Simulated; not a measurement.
# Xe²⁺ in [Kr] 4d9.5 5s2 5p4 4f0.5: an all-electron calculation

Aim: the levels, the sizes of the orbitals and the parts of the energy of the xenon ion Xe2+.

Program: a radial shooting solver on a logarithmic mesh, Libxc functionals. Level of theory: Dirac Kohn-Sham, PBE, spin-unpolarised, spherical densities, finite nucleus; open shells are shared between the two j in proportion to 2j + 1. These are calculated values, not measurements, unless marked.

### Step 1. What is computed

- element: xenon (Z = 54)
- charge: +2
- electrons: 52
- configuration: [Kr] 4d9.5 5s2 5p4 4f0.5
- nuclear rms radius: 4.7859 fm

In the logs a row gives level, spin channel, occupation and eigenvalue; Etot, Ekin, Encl (electron-nucleus), Eh (Hartree) and Exc are energies, all in hartree; err is the last residual, it the number of iterations.

### Step 2. The run

The run's settings:

```text
Z 54
configuration [Kr] 4d9.5 5s2 5p4 4f0.5 6s0 5d0
relativity Dirac
functional pbe,pbe
spin unpolarised
j_filling average
nucleus finite rms 4.7859 fm
c 137.035999084
```

Command:

```bash
$ python run_ks.py task.json out
```

This one command runs every case of the session in turn.

The program printed:

```text
1s1/2   1   2.0000       -1263.13862488
2s1/2   1   2.0000        -197.36924099
2p1/2   1   2.0000        -185.49662806
2p3/2   1   4.0000        -173.56643120
3s1/2   1   2.0000         -41.15201045
3p1/2   1   2.0000         -36.21687237
3p3/2   1   4.0000         -33.94984296
3d3/2   1   4.0000         -25.26735681
3d5/2   1   6.0000         -24.78809188
4s1/2   1   2.0000          -8.19369649
4p1/2   1   2.0000          -6.44224852
4p3/2   1   4.0000          -5.98676624
4d3/2   1   3.8000          -3.14769312
4d5/2   1   5.7000          -3.07325589
5s1/2   1   2.0000          -1.50535976
5p1/2   1   1.3333          -1.06863890
5p3/2   1   2.6667          -1.00900600
4f5/2   1   0.2143          -0.26357073
4f7/2   1   0.2857          -0.26141748
6s1/2   1   0.0000          -0.44179419
5d3/2   1   0.0000          -0.45913017
5d5/2   1   0.0000          -0.45377082
Etot -7447.344189425949
Ekin 7911.741684832048
Encl -18060.51895835268
Eh 2887.679289803639
Exc -186.24620570895559
err 4.131018098916454e-09
it 14
```

Run time: 0.22 s. Hardware: 1 thread of Arm Neoverse N1, shared host; peak memory 0.24 GiB.

Residual by iteration: 6.6e+00, 3.3e+00, 4.6e-01, 2.4e-01, 3.6e-02, 5.0e-03, 6.4e-04, 1.1e-04, 2.8e-05, 7.6e-06, 5.1e-06, 5.5e-07, 4.1e-09, 4.1e-09.

### Step 3. Radial structure

Radial moments (bohr):

| level | occupation | energy (eV) | <r> | outermost maximum (interpolated) | 90 % within | nodes |
| --- | --- | --- | --- | --- | --- | --- |
| 1s1/2 | 2 | -34372 | 0.02666 | 0.0172 | 0.0480 | 0 |
| 2s1/2 | 2 | -5370.7 | 0.1142 | 0.0971 | 0.177 | 1 |
| 2p1/2 | 2 | -5047.6 | 0.09620 | 0.0744 | 0.158 | 0 |
| 2p3/2 | 4 | -4723.0 | 0.1020 | 0.0793 | 0.166 | 0 |
| 3s1/2 | 2 | -1119.8 | 0.3060 | 0.279 | 0.450 | 2 |
| 3p1/2 | 2 | -985.51 | 0.2961 | 0.266 | 0.445 | 1 |
| 3p3/2 | 4 | -923.82 | 0.3078 | 0.276 | 0.462 | 1 |
| 3d3/2 | 4 | -687.56 | 0.2786 | 0.224 | 0.438 | 0 |
| 3d5/2 | 6 | -674.52 | 0.2823 | 0.227 | 0.443 | 0 |
| 4s1/2 | 2 | -222.96 | 0.7150 | 0.661 | 1.03 | 3 |
| 4p1/2 | 2 | -175.30 | 0.7433 | 0.676 | 1.08 | 2 |
| 4p3/2 | 4 | -162.91 | 0.7707 | 0.700 | 1.12 | 2 |
| 4d3/2 | 3.8 | -85.653 | 0.8617 | 0.741 | 1.31 | 1 |
| 4d5/2 | 5.7 | -83.628 | 0.8721 | 0.749 | 1.32 | 1 |
| 5s1/2 | 2 | -40.963 | 1.762 | 1.58 | 2.53 | 4 |
| 5p1/2 | 1.33333 | -29.079 | 2.000 | 1.76 | 2.91 | 3 |
| 5p3/2 | 2.66667 | -27.456 | 2.077 | 1.83 | 3.02 | 3 |
| 5d3/2 | 0 | -12.494 | 3.025 | 2.51 | 4.55 | 2 |
| 5d5/2 | 0 | -12.348 | 3.059 | 2.54 | 4.60 | 2 |
| 6s1/2 | 0 | -12.022 | 4.175 | 3.85 | 5.93 | 5 |
| 4f5/2 | 0.214286 | -7.172 | 2.569 | 1.13 | 4.83 | 0 |
| 4f7/2 | 0.285714 | -7.114 | 2.610 | 1.15 | 4.90 | 0 |

The radial density on a logarithmic grid:

| r (bohr) | 4πr²ρ (e/bohr) |
| --- | --- |
| 0.00109 | 2.436 |
| 0.00168 | 5.128 |
| 0.00264 | 10.54 |
| 0.00413 | 20.45 |
| 0.00641 | 35.89 |
| 0.0100 | 55.51 |
| 0.0157 | 69.97 |
| 0.0246 | 68.44 |
| 0.0382 | 62.29 |
| 0.0597 | 79.52 |
| 0.0935 | 88.79 |
| 0.145 | 65.77 |
| 0.227 | 76.72 |
| 0.356 | 45.26 |
| 0.557 | 26.95 |
| 0.864 | 22.96 |
| 1.35 | 7.334 |
| 2.12 | 3.581 |
| 3.29 | 0.6047 |
| 5.14 | 0.04027 |

Radial Coulomb (F) and exchange (G) integrals, eV:

| integral | shells | value |
| --- | --- | --- |
| F0 | 4f7/2, 4f7/2 | 10.043 |
| F2 | 4f7/2, 4f7/2 | 4.022 |
| F4 | 4f7/2, 4f7/2 | 2.404 |
| F6 | 4f7/2, 4f7/2 | 1.699 |
| F0 | 4f7/2, 4f5/2 | 10.127 |
| F2 | 4f7/2, 4f5/2 | 4.057 |
| F4 | 4f7/2, 4f5/2 | 2.425 |
| F6 | 4f7/2, 4f5/2 | 1.714 |
| G0 | 4f7/2, 4f5/2 | 10.121 |
| G2 | 4f7/2, 4f5/2 | 4.055 |

X-ray form factor f at sin θ/λ (1/Å): 0.05: 51.18, 0.15: 46.11, 0.25: 39.99, 0.4: 32.60, 0.6: 25.47, 1: 17.59, 1.5: 12.47.

### Step 4. Results

```
                        quantity                   value
                    total energy     -7447.34419 hartree
exchange-correlation share of it                  2.50 %
                            −T/E                  1.0624
          highest occupied level        4f7/2, -7.114 eV
    most extended occupied level  4f7/2, <r> = 2.61 bohr
 radius at density 0.001 e/bohr³               3.95 bohr
    maxima of the radial density                       4
```

5 principal shells are occupied and 4 maxima appear in the radial density; where shells overlap, one shows as a shoulder or not at all. −T/E is 1.062: with relativity the kinetic term as defined here no longer equals −E. This is not the tabulated ground configuration, so its levels and sizes aren't those of the ground state, and no measured value stands beside it.
